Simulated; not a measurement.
Run this with the program through its Python package and show what comes out.

Script `ip.py`:
```python
"""Vertical ionisation energy and electron affinity of CH4S2Si."""

import dft as az


def energy_of(molecule, charge=0, unpaired=0):
    calc = (
        molecule.calculation()
        .basis(gaussian="def2-SVPD")
        .functional("b3lyp", dispersion="d4")
    )
    if charge:
        calc = calc.charge(charge)
    if unpaired:
        calc = calc.spin("collinear", total=unpaired)
    report = calc.run(threads=1, backend="cpu").report
    if report["published_state_doubts"]:
        print("  doubts:", report["published_state_doubts"])
    return report["free_energy_ev"]

GEOMETRY = """
C    -0.43630    0.73520   -0.34550
Si    0.20660   -0.61540    0.71930
S     1.60930   -0.68230   -0.85630
S    -0.03030   -0.21520   -1.86610
H    -1.54900    0.96220   -0.22570
H     0.05660    1.74560   -0.29870
H     0.81850   -0.16010    2.01640
H    -0.58330   -1.82710    0.80090
"""

molecule = az.Crystal.molecule()
for line in GEOMETRY.strip().splitlines():
    symbol, *xyz = line.split()
    molecule = molecule.atom(symbol, [float(v) for v in xyz])

# total-energy differences at one geometry
parent = energy_of(molecule, 0, 0)
cation = energy_of(molecule, 1, 1)
print(f"E(N)   = {parent:.5f} eV")
print(f"E(N-1) = {cation:.5f} eV  (1 unpaired)")
print(f"vertical ionisation energy {cation - parent:.3f} eV")
anion = energy_of(molecule, -1, 1)
print(f"E(N+1) = {anion:.5f} eV  (1 unpaired)")
print(f"vertical electron affinity {parent - anion:.3f} eV" + ("" if anion < parent else " (unbound in this basis)"))
print(f"fundamental gap IP - EA = {cation + anion - 2 * parent:.3f} eV")
```

Output of `python ip.py`:
```text
E(N)   = -30642.09442 eV
E(N-1) = -30633.90807 eV  (1 unpaired)
vertical ionisation energy 8.186 eV
E(N+1) = -30641.82811 eV  (1 unpaired)
vertical electron affinity -0.266 eV (unbound in this basis)
fundamental gap IP - EA = 8.453 eV
```

At this unrelaxed geometry removing an electron costs 8.19 eV and an added one is unbound in this basis (by 0.27 eV).

Reading the output:
- Total energies depend on the basis set; only differences at equal settings carry meaning.
- The geometry is a force-field or estimated start, not a minimum of this method, and the basis set is short of its limit. All parts are taken at fixed geometry, without zero-point energy. At an unrelaxed start these energies can be a whole eV from those at the minimum, and a small affinity can change sign.
- b3lyp holds the VWN-RPA fit, as in Gaussian; the form of ORCA and Turbomole is b3lyp5.
- A negative electron affinity means that the anion is unbound here; its size hangs on the basis and tends to about zero as the basis grows, and so does its part in any gap built on it.
- Timing: 30 s on 1 thread of Arm Neoverse V2, on a shared host, peak memory 0.46 GiB.
